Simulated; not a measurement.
# Li3B2: what a guessed cell relaxes into, part 3 of 3

The task: take a trial cell of Li3B2 to zero force and stress.

DFT PBE, scalar-relativistic, plane waves, PAW. The steps go on from the part before.

## Step 4: Final relaxation

The end of the coarse run is made exact in the group found at a tolerance of 0.06 Å and reduced to its primitive cell.

File input.yaml:

```yaml
crystal:
  lattice:
    - [4.0951465681, 0.0, 0.0]
    - [0.0, 4.0951465681, 0.0]
    - [0.0, 0.0, 4.0951465681]
  atoms:
    - { symbol: Li, position: [0.0, 0.5, 0.5] }
    - { symbol: Li, position: [0.5, 0.0, 0.5] }
    - { symbol: Li, position: [0.5, 0.5, 0.0] }
    - { symbol: B, position: [0.0, 0.0, 0.0] }
    - { symbol: B, position: [0.5, 0.5, 0.5] }
basis:
  ecutwfc: 420
kpoints:
  mp_grid: { grid: [10, 10, 10] }
hamiltonian:
  xc: pbe
scf:
  occupations: { method: gaussian, width: 0.1 }
output:
  forces: true
  stress: true
  eigenvalues: true
  write_density: true
  write_potential: true
  elf: true
  volumetric_format: npy
relax:
  adjacent_minimum: "off"
  f_tol: 0.01
  max_steps: 80
  cell: { stress_tol: 0.05 }
```

Started as:

```bash
dft run input.yaml --threads 1 --pin off --max-ram 2048MiB --backend cpu --events-out ev --progress --plain --runs-dir out
```

Standard output, shortened:

```text
Warning: RAYON_NUM_THREADS=1 ignored (pool sized by the plan → 1); use --threads N
[...]
Pseudopotentials: kind: paw
Pseudopotential: Li, paw, valence charge 3, recommended cutoff 420 eV (normal), Li.paw
Pseudopotential: B, paw, valence charge 3, recommended cutoff 420 eV (normal), B.paw
Functional definition: PBE
[...]
Crystal: 5 atoms, lattice volume = 68.677 Å³
[...]
  F+E_penalty+E_count = -920.11233652 eV   max|allowed force component| = 4.266e-30 eV/Å   (the final SCF, on the basis selected at the relaxed cell)
  cell:  # Å, volume = 68.6765 Å³
    - [4.0951465681, 0.0, 0.0]
    - [0.0, 4.0951465681, 0.0]
    - [0.0, 0.0, 4.0951465681]
  atoms:
    - { symbol: Li, position: [0.0, 0.5, 0.5] }
    - { symbol: Li, position: [0.5, 0.0, 0.5] }
    - { symbol: Li, position: [0.5, 0.5, 0.0] }
    - { symbol: B, position: [0.0, 0.0, 0.0] }
    - { symbol: B, position: [0.5, 0.5, 0.5] }
```

Run time: 4.5 s. Hardware: 1 thread of Intel Xeon Platinum 8488C (Sapphire Rapids), shared host; peak memory 0.42 GiB.

Step by step:

```
step  E - E(step 1) (eV/cell)  largest force component (eV/Å)  pressure (GPa)  volume (Å³)
   1                   0.0000                          0.0000           -0.02        68.68
   2                   0.0000                          0.0000           -0.02        68.68
```

Step 1 is the start. Step 2 repeats the geometry before it on a plane-wave basis chosen anew for that cell, so its energy need not be comparable with the rows above.

|  | before | after | change |
| --- | --- | --- | --- |
| a (Å) | 4.095 | 4.095 | 0.0 % |
| b (Å) | 4.095 | 4.095 | 0.0 % |
| c (Å) | 4.095 | 4.095 | 0.0 % |
| volume (Å³/atom) | 13.74 | 13.74 | 0.0 % |
| shortest distance (Å) | 2.048 | 2.048 | 0.0 % |
| space group (0.01 Å) | Pm-3m | Pm-3m | same |

Forces and stress were held to the start's 48 operations: a distortion of lower symmetry was not tested.

Density in a lattice plane of the grid's cell (edges 4.10 and 4.10 Å, at 0.500 of the third edge), which holds Li and B.

Ten even steps from ' ' (0.04 e/Å³) to '@' (8.17 e/Å³):
```
                    ::++##++::                  
                      ..::..                    
                                                
                                                
                                                
                                                
                                                
::::                                          ::
##++::                                      ::++
@@##--..                                  ..--##
##++::                                      ::++
::::                                          ::
                                                
                                                
                                                
                                                
                                                
                      ..::..                    
                    ::++##++::                  
                  ..==%%@@%%==..                
```
Columns run along the first of these edges and rows up along the second, over one cell in 24 and 20 even steps from the bottom left corner. Atoms in the plane (fractional): Li at (0.00, 0.50), Li at (0.50, 0.00), B at (0.50, 0.50).

ELF in the same plane.

Ten even steps from '0' (0.00) to '9' (0.99):
```
111110000379997300001111
111111000024542000011111
111112210000000001221111
011123443322222334432111
000124567666666676542100
000024678888788887642000
210014688877677888641001
762013688754345788631026
996202687631013678620269
997212687520002578621279
996202687631013678620269
762013688754345788631026
210014688877677888641001
000024678888788887642000
000124567666666676542100
011123443322222334432111
111112210000000001221111
111111000024542000011111
111110000379997300001111
111110000489998400001111
```
Columns run along the first of these edges and rows up along the second, over one cell in 24 and 20 even steps from the bottom left corner. Atoms in the plane (fractional): Li at (0.00, 0.50), Li at (0.50, 0.00), B at (0.50, 0.50).

Both are smooth fields of the valence electrons: close to the nuclei they are not physical.

Outside the cores ELF peaks at 0.85 in the shell around B, 0.8 Å from B.

## Step 5: Variant: mp_grid.shift [0.5, 0.5, 0.5], xc r2scan, ecutwfc left out

input.yaml: that of step 4 with these lines changed.

```diff
@@ -11,8 +11,6 @@
     - { symbol: B, position: [0.5, 0.5, 0.5] }
-basis:
-  ecutwfc: 420
 kpoints:
-  mp_grid: { grid: [10, 10, 10] }
+  mp_grid: { grid: [10, 10, 10], shift: [0.5, 0.5, 0.5] }
 hamiltonian:
-  xc: pbe
+  xc: r2scan
 scf:
@@ -21,8 +19,4 @@
   forces: true
+  eigenvalues: true
   stress: true
-  eigenvalues: true
-  write_density: true
-  write_potential: true
-  elf: true
-  volumetric_format: npy
 relax:
```

Started as:

```bash
dft run input.yaml --threads 1 --pin off --max-ram 2048MiB --backend cpu --events-out ev --progress --plain --runs-dir out
```

Standard output:

```text
Warning: RAYON_NUM_THREADS=1 ignored (pool sized by the plan → 1); use --threads N
Engine: dft, x86_64-unknown-linux-gnu
Pseudopotentials: kind: paw
Pseudopotential: Li, paw, valence charge 3, recommended cutoff 500 eV (meta_gga), Li.paw
Pseudopotential: B, paw, valence charge 3, recommended cutoff 500 eV (meta_gga), B.paw
Functional definition: r2SCAN
  parameter k0 = 0.174
  parameter k1 = 0.065
  parameter a1 = 4.9479
  exchange = r2scan_x(k0 = k0, k1 = k1, a1 = a1)
  correlation = r2scan_c
Crystal: 5 atoms, lattice volume = 68.677 Å³
Basis set: ecut = 500 eV, 1743 PW (Γ), exchange–correlation on 120×120×120 points (64 copies of the dense FFT grid, shifted against one another)
Bands: 13, of which v1, the nominal top of the filled ones, is band 8 counted from 1 (7 counted from 0)
Symmetry: 48 space group operations
Space group: Pm-3m (ITA 221), of the structure as read, at distance tolerance 4.1e-5 Å
k-points: 35 of 1000
Non-local potential: Li, projectors of the file, l = 0: 3, l = 1: 2, l = 2: 1
Non-local potential: B, projectors of the file, l = 0: 2, l = 1: 2, l = 2: 1
PAW form: soft (Blöchl's): semilocal exchange-correlation on the pseudo side does not see the compensation charge
PAW frozen core: B, regenerated for the run's functional (the file was generated under x = pbe(κ = 0.804, μ = 0.2195149727645171), c = pbe(β = 0.06672455060314922))
PAW one-centre angular grid: Li, 302 points (default); XC on 327 of its mesh's 2665 points in the sphere
PAW one-centre angular grid: B, 302 points (default); XC on 160 Gauss nodes
Initial density: superposition of atomic densities (neutral atoms: chi_scale 0, normalization atom), corrected by the library's trained network
Initial wavefunctions: pseudopotential atomic-orbital guess
Functional: x = r2scan, c = r2scan; τ floored in thin density (d = 2e-4 eV/Å³)
SCF iter   1: F=—  HF=-922.463913 eV  |F-HF|=—  |Δ(HF+E_count)|=         —  Δρ=3.01e-3  dr2=5.56e-3  dr2_τ=4.12e-2  ethr=1.77e-3  ⟨swp⟩=5.7  Hψ=2396  notcnv=0
preconditioner: auto → none  [metal: Δε(μ)=0.072 eV  Ē_g=6.990 eV  σ=0.100 eV  W_gap=0.39  n_scr=6 (ndim 8)  ℏωp=13.4 eV  f_vac=0.000  D(μ)=2.29/eV (n_scr^D=18)  sad-step TF]
SCF iter   2: F=—  HF=-922.520866 eV  |F-HF|=—  |Δ(HF+E_count)|=   5.70e-2  Δρ=2.05e-3  dr2=2.09e-3  dr2_τ=1.02e-4  ethr=3.71e-5  ⟨swp⟩=2.0  Hψ=1160  notcnv=0  defer=30
SCF iter   3: F=—  HF=-922.523166 eV  |F-HF|=—  |Δ(HF+E_count)|=   2.30e-3  Δρ=1.50e-3  dr2=4.80e-3  dr2_τ=9.95e-5  ethr=1.40e-5  ⟨swp⟩=2.1  Hψ=567  notcnv=0  defer=30
SCF iter   4: F=—  HF=-922.522957 eV  |F-HF|=—  |Δ(HF+E_count)|=   2.09e-4  Δρ=4.69e-4  dr2=3.19e-4  dr2_τ=1.13e-5  ethr=1.40e-5  ⟨swp⟩=2.4  Hψ=557  notcnv=0  defer=30
SCF iter   5: F=—  HF=-922.522937 eV  |F-HF|=—  |Δ(HF+E_count)|=   1.98e-5  Δρ=9.77e-5  dr2=8.03e-6  dr2_τ=8.14e-8  ethr=2.13e-6  ⟨swp⟩=1.0  Hψ=425  notcnv=0  defer=30
SCF iter   6: F=—  HF=-922.522940 eV  |F-HF|=—  |Δ(HF+E_count)|=   3.13e-6  Δρ=1.66e-5  dr2=2.16e-7  dr2_τ=2.54e-9  ethr=5.35e-8  ⟨swp⟩=2.0  Hψ=575  notcnv=0  defer=30
SCF iter   7: F=-922.522940 eV  HF=-922.522940 eV  |F-HF|=1.44e-9  |Δ(HF+E_count)|=   1.39e-7  Δρ=1.28e-6  dr2=1.83e-9  dr2_τ=1.66e-11  ethr=6.67e-10  ⟨swp⟩=7.5  Hψ=2228  notcnv=0
SCF 1 converged in 7 iterations: F = -922.522940 eV  dr2 = 1.83e-9
relax step   1: F+E_penalty+E_count = -922.52294030 eV  Δ(F+E_penalty+E_count) = +0.000e0 eV  max|allowed force component| = 4.973e-30 eV/Å  Δτ_max = 0.0000 Å  P = +0.235 GPa  Ω = 68.677 Å³  (7 SCF iters, dr2 threshold 1.00e-7 eV, accepted)
Crystal: 5 atoms, lattice volume = 68.928 Å³
Initial density: handed on by an earlier stage of this run
Initial wavefunctions: those handed on with the density
iter 1 solved again at ethr=3.26e-6 eV; its pass at ethr=3.10e-3 eV (dr2=4.90e-4 eV) is discarded
SCF iter   1: F=—  HF=-922.523212 eV  |F-HF|=—  |Δ(HF+E_count)|=         —  Δρ=4.65e-4  dr2=4.90e-4  dr2_τ=1.74e-5  ethr=3.26e-6  ⟨swp⟩=1.0  Hψ=2430  notcnv=0
preconditioner: auto → none  [metal: Δε(μ)=0.066 eV  Ē_g=6.966 eV  σ=0.100 eV  W_gap=0.36  n_scr=6 (ndim 8)  ℏωp=13.4 eV  f_vac=0.000  D(μ)=2.31/eV (n_scr^D=18)]
SCF iter   2: F=—  HF=-922.523550 eV  |F-HF|=—  |Δ(HF+E_count)|=   3.38e-4  Δρ=1.11e-3  dr2=2.76e-3  dr2_τ=6.92e-5  ethr=3.26e-6  ⟨swp⟩=2.0  Hψ=602  notcnv=0  recentre
SCF iter   3: F=—  HF=-922.523209 eV  |F-HF|=—  |Δ(HF+E_count)|=   3.41e-4  Δρ=2.95e-5  dr2=8.99e-7  dr2_τ=2.59e-8  ethr=3.26e-6  ⟨swp⟩=2.2  Hψ=566  notcnv=0
SCF iter   4: F=—  HF=-922.523212 eV  |F-HF|=—  |Δ(HF+E_count)|=   2.69e-6  Δρ=1.28e-5  dr2=1.55e-7  dr2_τ=9.80e-9  ethr=9.22e-10  ⟨swp⟩=7.1  Hψ=2231  notcnv=0
SCF iter   5: F=-922.523212 eV  HF=-922.523212 eV  |F-HF|=2.76e-9  |Δ(HF+E_count)|=   2.37e-9  Δρ=5.00e-6  dr2=2.35e-8  dr2_τ=3.30e-10  ethr=9.22e-10  ⟨swp⟩=4.0  Hψ=1201  notcnv=0
SCF 2 converged in 5 iterations: F = -922.523212 eV  dr2 = 2.35e-8
relax step   2: F+E_penalty+E_count = -922.52321171 eV  Δ(F+E_penalty+E_count) = -2.714e-4 eV  max|allowed force component| = 3.721e-30 eV/Å  Δτ_max = 0.0000 Å  P = +0.125 GPa  Ω = 68.928 Å³  energy of the carried Pulay correction = -1.114e-5 eV  (5 SCF iters, dr2 threshold 1.38e-7 eV, accepted)
Crystal: 5 atoms, lattice volume = 69.214 Å³
Basis set: ecut = 500 eV, 1791 PW (Γ), exchange–correlation on 120×120×120 points (64 copies of the dense FFT grid, shifted against one another)
iter 1 solved again at ethr=4.16e-6 eV; its pass at ethr=3.10e-3 eV (dr2=6.25e-4 eV) is discarded
SCF iter   1: F=—  HF=-922.523315 eV  |F-HF|=—  |Δ(HF+E_count)|=         —  Δρ=5.23e-4  dr2=6.25e-4  dr2_τ=2.22e-5  ethr=4.16e-6  ⟨swp⟩=1.0  Hψ=2431  notcnv=0
preconditioner: auto → none  [metal: Δε(μ)=0.070 eV  Ē_g=6.952 eV  σ=0.100 eV  W_gap=0.38  n_scr=6 (ndim 8)  ℏωp=13.4 eV  f_vac=0.000  D(μ)=2.32/eV (n_scr^D=18)]
SCF iter   2: F=—  HF=-922.523749 eV  |F-HF|=—  |Δ(HF+E_count)|=   4.34e-4  Δρ=1.25e-3  dr2=3.54e-3  dr2_τ=8.84e-5  ethr=4.16e-6  ⟨swp⟩=2.0  Hψ=600  notcnv=0  recentre
SCF iter   3: F=—  HF=-922.523313 eV  |F-HF|=—  |Δ(HF+E_count)|=   4.36e-4  Δρ=3.26e-5  dr2=1.04e-6  dr2_τ=3.65e-8  ethr=4.16e-6  ⟨swp⟩=2.2  Hψ=566  notcnv=0
SCF iter   4: F=—  HF=-922.523312 eV  |F-HF|=—  |Δ(HF+E_count)|=   1.37e-6  Δρ=1.09e-5  dr2=7.64e-8  dr2_τ=5.68e-9  ethr=6.90e-9  ⟨swp⟩=2.0  Hψ=622  notcnv=0
SCF iter   5: F=-922.523312 eV  HF=-922.523312 eV  |F-HF|=2.08e-9  |Δ(HF+E_count)|=   9.60e-8  Δρ=4.37e-6  dr2=1.94e-8  dr2_τ=2.55e-10  ethr=2.59e-10  ⟨swp⟩=5.2  Hψ=1912  notcnv=0
SCF 3 converged in 5 iterations: F = -922.523312 eV  dr2 = 1.94e-8
relax step   3: F+E_penalty+E_count = -922.52331161 eV  Δ(F+E_penalty+E_count) = -9.991e-5 eV  max|allowed force component| = 8.168e-31 eV/Å  Δτ_max = 0.0000 Å  P = +0.001 GPa  Ω = 69.214 Å³  energy of the carried Pulay correction = -2.376e-5 eV  (5 SCF iters, dr2 threshold 3.89e-8 eV, accepted)
Initial wavefunctions: pseudopotential atomic-orbital guess (no wavefunctions were taken with the density)
iter 1 solved again at ethr=1.49e-8 eV; its pass at ethr=3.10e-3 eV (dr2=2.23e-6 eV) is discarded
SCF iter   1: F=—  HF=-922.523228 eV  |F-HF|=—  |Δ(HF+E_count)|=         —  Δρ=8.52e-5  dr2=1.02e-7  dr2_τ=1.69e-9  ethr=1.49e-8  ⟨swp⟩=3.1  Hψ=3614  notcnv=0
preconditioner: auto → none  [metal: Δε(μ)=0.066 eV  Ē_g=6.954 eV  σ=0.100 eV  W_gap=0.36  n_scr=6 (ndim 8)  ℏωp=13.4 eV  f_vac=0.000  D(μ)=2.33/eV (n_scr^D=18)]
SCF iter   2: F=—  HF=-922.523305 eV  |F-HF|=—  |Δ(HF+E_count)|=   7.72e-5  Δρ=4.28e-5  dr2=6.20e-8  dr2_τ=2.02e-7  ethr=6.78e-10  ⟨swp⟩=2.0  Hψ=723  notcnv=0
SCF iter   3: F=—  HF=-922.523330 eV  |F-HF|=—  |Δ(HF+E_count)|=   2.44e-5  Δρ=2.03e-5  dr2=3.16e-7  dr2_τ=3.66e-8  ethr=4.13e-10  ⟨swp⟩=2.1  Hψ=640  notcnv=0  recentre
SCF iter   4: F=—  HF=-922.523334 eV  |F-HF|=—  |Δ(HF+E_count)|=   4.32e-6  Δρ=1.41e-6  dr2=1.05e-9  dr2_τ=9.23e-11  ethr=4.13e-10  ⟨swp⟩=2.0  Hψ=617  notcnv=0
SCF iter   5: F=—  HF=-922.523334 eV  |F-HF|=—  |Δ(HF+E_count)|=   9.22e-9  Δρ=1.20e-6  dr2=6.15e-11  dr2_τ=1.42e-10  ethr=6.99e-12  ⟨swp⟩=2.0  Hψ=591  notcnv=0
SCF iter   6: F=-922.523334 eV  HF=-922.523334 eV  |F-HF|=1.48e-10  |Δ(HF+E_count)|=   2.19e-8  Δρ=1.53e-7  dr2=1.90e-11  dr2_τ=1.06e-12  ethr=1.00e-12  ⟨swp⟩=4.4  Hψ=1338  notcnv=0
SCF 4 converged in 6 iterations: F = -922.523334 eV  dr2 = 1.90e-11
relax step   4: F+E_penalty+E_count = -922.52333401 eV  Δ(F+E_penalty+E_count) = -2.240e-5 eV  max|allowed force component| = 4.421e-31 eV/Å  Δτ_max = 0.0000 Å  P = +0.002 GPa  Ω = 69.214 Å³  stress off target by 1.64e-3 GPa  SCF on the basis re-selected at this cell (its energy is not comparable with the rows above)  (6 SCF iters)
basis re-selected at this cell: Δ(F+E_penalty+E_count) = -2.240e-5 eV, ΔP = +0.000 GPa vs the last step (what re-selecting the basis moved, of the pressure what is left beyond the Pulay correction that the steps carried, after the strain that the cell walked since its last selection, with what the two solves' SCF thresholds leave and, on support functions, any second-order correction that the steps lacked; it is no measure of the basis error at this ecutwfc). This SCF's stress stands 1.64e-3 GPa from its target on what of the cell is left free (relax.cell.stress_tol is 5.00e-2 GPa) and its largest allowed force component is 4.42e-31 eV/Å (relax.f_tol is 1.00e-2 eV/Å): within both
SCF converged after 6 iterations
Free energy (F): -922.523334 eV
Harris-Foulkes:  -922.523334 eV  (|F-HF|=1.48e-10)
Internal energy: -922.511680 eV  (E = F + TS)
E sigma→0 (E₀):  -922.517507 eV
Entropy (-TS):   -0.011654 eV (-2.331 meV/atom)
Fermi energy:    1.997003 eV
--- Per-component energies (eV) ---
  E_band       = -276.852334
  E_kinetic    = 142.445137
  E_local      = -442.922214  (includes V_loc(G=0)·N_el)
  E_nonlocal   = -70.363649
  E_hartree    = 128.225366
  E_xc         = -85.872383
  E_vxc        = -115.543303  (∫ρ·V_xc dr)
  E_paw        = -225.375966  (= ΣΔE_a)
  E_vpaw       = -53.149390  (= ΣTr[D̂ρ^β])
  E_aug_tail   = -0.000311  (compensation charges beyond the density's cutoff)
  E_vtau       = 6.230627  (kinetic-family band-sum trace: ∫τ·v_τ [+ j·A + Jᵃ·Aᵃ] dr)
  E_ewald      = -368.610776
  E_core_change = -0.036884  (= ΣΔE_core)
  E_smearing   = -0.011654  (= −TS)
  E_closure    = -0.000000  (closes the sum)
  Σ components = -922.523334   (vs F -922.523334, Δ=0.00e0)
--- Forces (eV/Å), atoms counted from 1 ---
  atom   1  Li    -0.00000000     0.00000000    -0.00000000
  atom   2  Li     0.00000000     0.00000000    -0.00000000
  atom   3  Li    -0.00000000     0.00000000     0.00000000
  atom   4  B      0.00000000     0.00000000    -0.00000000
  atom   5  B      0.00000000     0.00000000     0.00000000
  max |Σ_I F_I| component: 9.12e-31 eV/Å
--- Stress (GPa, compression-positive) ---
        0.001638      -0.000000       0.000000
       -0.000000       0.001638      -0.000000
        0.000000      -0.000000       0.001638
  P = ⅓ Tr σ = 0.0016 GPa (0.016 kbar)
--- Band table (eV; the first three rows and the last of 35) ---
  k-point 0: bands = ["-44.3561", "-44.3165", "-44.3165", "-5.6168", "-1.9926", "0.8149", "0.8149", "1.0502", "4.6060", "4.7663", "4.7663", "9.0035", "9.0035"]
  k-point 1: bands = ["-44.3544", "-44.3182", "-44.3165", "-5.5034", "-2.3213", "0.8195", "0.9471", "1.4155", "4.2186", "4.5695", "4.6753", "8.9406", "9.5556"]
  k-point 2: bands = ["-44.3512", "-44.3214", "-44.3164", "-5.2792", "-2.8404", "0.9910", "1.1994", "1.8533", "3.6893", "4.1996", "4.4338", "8.8483", "10.3226"]
  k-point 34: bands = ["-44.3301", "-44.3291", "-44.3291", "-4.2452", "-2.8210", "0.9647", "1.0892", "1.0892", "2.3194", "2.3194", "2.6127", "10.8338", "11.0862"]
--- Relaxed structure (3 steps of the walk, 3 accepted, 1 SCFs on fresh bases) ---
  F+E_penalty+E_count = -922.52333401 eV   max|allowed force component| = 4.421e-31 eV/Å   (the final SCF, on the basis selected at the relaxed cell)
  cell:  # Å, volume = 69.2143 Å³
    - [4.105808466453456, -2.5679065925163143e-34, -3.209883240645393e-34]
    - [-1.6049416203226964e-34, 4.105808466453456, 2.5679065925163143e-34]
    - [-2.8888949165808538e-34, 2.5679065925163143e-34, 4.105808466453456]
  atoms:
    - { symbol: Li, position: [-1.2247284639878362e-37, 0.5, 0.5] }
    - { symbol: Li, position: [0.5, -1.684001634635363e-38, 0.5] }
    - { symbol: Li, position: [0.5, 0.5, 3.061821161025199e-39] }
    - { symbol: B, position: [-3.0618211542998813e-38, 3.1996031106004445e-37, -1.224728463252657e-38] }
    - { symbol: B, position: [0.5, 0.5, 0.5] }
```

It took 11 s on 1 thread of Intel Xeon Platinum 8488C (Sapphire Rapids), shared host; peak memory 0.53 GiB.

| run | ending | energy change | pressure (GPa) | gap (eV) | force (eV/Å) | cycles | time |
| --- | --- | --- | --- | --- | --- | --- | --- |
| step 4 | converged | - | 0.0 | 0.00 | 0.00 | - | 4.5 s |
| variant | converged | not comparable | 0.0 | 0.00 | 0.00 | - | 11 s |

A change of functional puts the total energy on another scale; the final volume goes from 68.68 to 69.21 Å³. The k-point mesh and cutoff changed too.

## Step 6: Results

What follows sums up all 3 parts. Changes of volume or cell count from the first structure of part 1.

| quantity | value |
| --- | --- |
| symmetry at the end (tolerance 0.05 Å) | space group Pm-3m (No. 221) |
| conventional cell | a = 4.095 Å, b = 4.095 Å, c = 4.095 Å, α = 90.00°, β = 90.00°, γ = 90.00° |
| volume | 13.74 Å³/atom |
| energy over the elements | +1.16 eV/atom |
| gap on the mesh | none (metal) |

In words: The space group Pm-3m (No. 221) is kept, and the volume per atom grows by 54.9 % from the first guess. With a positive formation energy it can't be a ground state. No finished test with a distortion of lower symmetry is shown, so the end may be a saddle point.
